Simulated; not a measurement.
# SrB2Pt: what a guessed cell relaxes into

Aim: relax a trial structure of SrB2Pt and see where it ends.

Program: an electronic-structure code. Level of theory: DFT PBE, scalar-relativistic, plane waves, PAW. These are calculated values, not measurements.

1 further run of the same task is left out (it didn't finish).

## 1. The structure to begin with

The structure is tetragonal, space group P4/mmm (No. 123). The conventional cell has a = 4.457 Å, b = 4.457 Å, c = 3.152 Å, α = 90.00°, β = 90.00°, γ = 90.00°. Sr (site symmetry 4/mmm) is surrounded by 8 B at 2.73 Å. B (site symmetry mmm) is surrounded by 4 Sr at 2.73 Å and 4 Pt at 2.73 Å. Pt (site symmetry 4/mmm) has 8 B at 2.73 Å as nearest neighbours.

Structure file:

```xyz
4
Lattice="4.4573 0.0000 0.0000 0.0000 4.4573 0.0000 0.0000 0.0000 3.1518" Properties=species:S:1:pos:R:3 pbc="T T T"
Sr    0.0000    0.0000    1.5759
B     0.0000    2.2286    0.0000
B     2.2286    0.0000    0.0000
Pt    2.2286    2.2286    1.5759
```

Recipe of the guess: ordered mixture on the second sites of caesium chloride (P4/mmm, No. 123). The dimensions are guesses.

## 2. A first look at the guess

Input file input.yaml:

```yaml
crystal:
  lattice:
    - [4.45725484, 0.0, 0.0]
    - [0.0, 4.45725484, 0.0]
    - [0.0, 0.0, 3.15175512]
  atoms:
    - { symbol: Sr, position: [0.0, 0.0, 0.5] }
    - { symbol: B, position: [0.0, 0.5, 0.0] }
    - { symbol: B, position: [0.5, 0.0, 0.0] }
    - { symbol: Pt, position: [0.5, 0.5, 0.5] }
basis:
  ecutwfc: 420
kpoints:
  mp_grid: { grid: [4, 4, 6] }
hamiltonian:
  xc: pbe
scf:
  occupations: { method: gaussian, width: 0.1 }
  lower_state_search: "off"
output:
  forces: true
  stress: true
  eigenvalues: true
```

Launch:

```bash
dft run input.yaml --threads 1 --pin off --max-ram 2048MiB --backend cpu --events-out ev --progress --plain --runs-dir out
```

The log of the run (excerpt; [...] marks lines left out):

```text
Warning: RAYON_NUM_THREADS=1 ignored (pool sized by the plan → 1); use --threads N
[...]
Pseudopotentials: kind: paw
Pseudopotential: Sr, paw, valence charge 10, recommended cutoff 420 eV (normal), Sr.paw
Pseudopotential: B, paw, valence charge 3, recommended cutoff 420 eV (normal), B.paw
Pseudopotential: Pt, paw, valence charge 18, recommended cutoff 420 eV (normal), Pt.paw
Functional definition: PBE
[...]
Crystal: 4 atoms, lattice volume = 62.616 Å³
Basis set: ecut = 420 eV, 1243 PW (Γ), exchange–correlation on 60×60×48 points (8 copies of the dense FFT grid, shifted against one another)
Bands: 21, of which v1, the nominal top of the filled ones, is band 17 counted from 1 (16 counted from 0)
Symmetry: 16 space group operations
Space group: P4/mmm (ITA 123), of the structure as read, at distance tolerance 4.0e-5 Å
k-points: 24 of 96
[...]
SCF iter   1: F=—  HF=-16373.877286 eV  |F-HF|=—  |Δ(HF+E_count)|=         —  Δρ=5.78e-3  dr2=2.49e-2  ethr=1.77e-3  ⟨swp⟩=6.6  Hψ=2691  notcnv=0
[...]
SCF iter   6: F=-16373.875220 eV  HF=-16373.875220 eV  |F-HF|=1.51e-9  |Δ(HF+E_count)|=   1.33e-7  Δρ=4.69e-6  dr2=1.24e-8  ethr=2.94e-10  ⟨swp⟩=6.5  Hψ=2501  notcnv=0
[...]
SCF converged after 6 iterations
Free energy (F): -16373.875220 eV
[...]
E sigma→0 (E₀):  -16373.865287 eV
Entropy (-TS):   -0.019866 eV (-4.967 meV/atom)
Fermi energy:    11.907906 eV
[...]
--- Forces (eV/Å), atoms counted from 1 ---
  atom   1  Sr    -0.00000000     0.00000000     0.00000000
  atom   2  B      0.00000000    -0.00000000     0.00000000
  atom   3  B     -0.00000000     0.00000000     0.00000000
  atom   4  Pt     0.00000000    -0.00000000     0.00000000
[...]
--- Stress (GPa, compression-positive) ---
       -2.045489       0.000000       0.000000
        0.000000      -2.045489       0.000000
        0.000000       0.000000       0.677638
  P = ⅓ Tr σ = -1.1378 GPa (-11.378 kbar)
--- Band table (eV; the first three rows and the last of 24) ---
  k-point 0: bands = ["-86.1463", "-40.3789", "-40.3789", "-40.2970", "-21.7839", "-4.0702", "-4.0702", "-3.2776", "2.8417", "5.3889", "8.3157", "8.8587", "10.0078", "10.0078", "10.7204", "10.7204", "11.5787", "12.7040", "14.3232", "14.4046", "14.4046"]
[...]
```

Wall time 2.2 s (1 thread of Intel Xeon Platinum 8175M at 2.50GHz (Skylake/Cascade Lake), shared host); peak memory 0.39 GiB.

Read-out: pressure -1.1 GPa, largest force 0.00 eV/Å, gap on this mesh none (metal). The coarse relaxation is skipped.

[end of part 1 of 2]
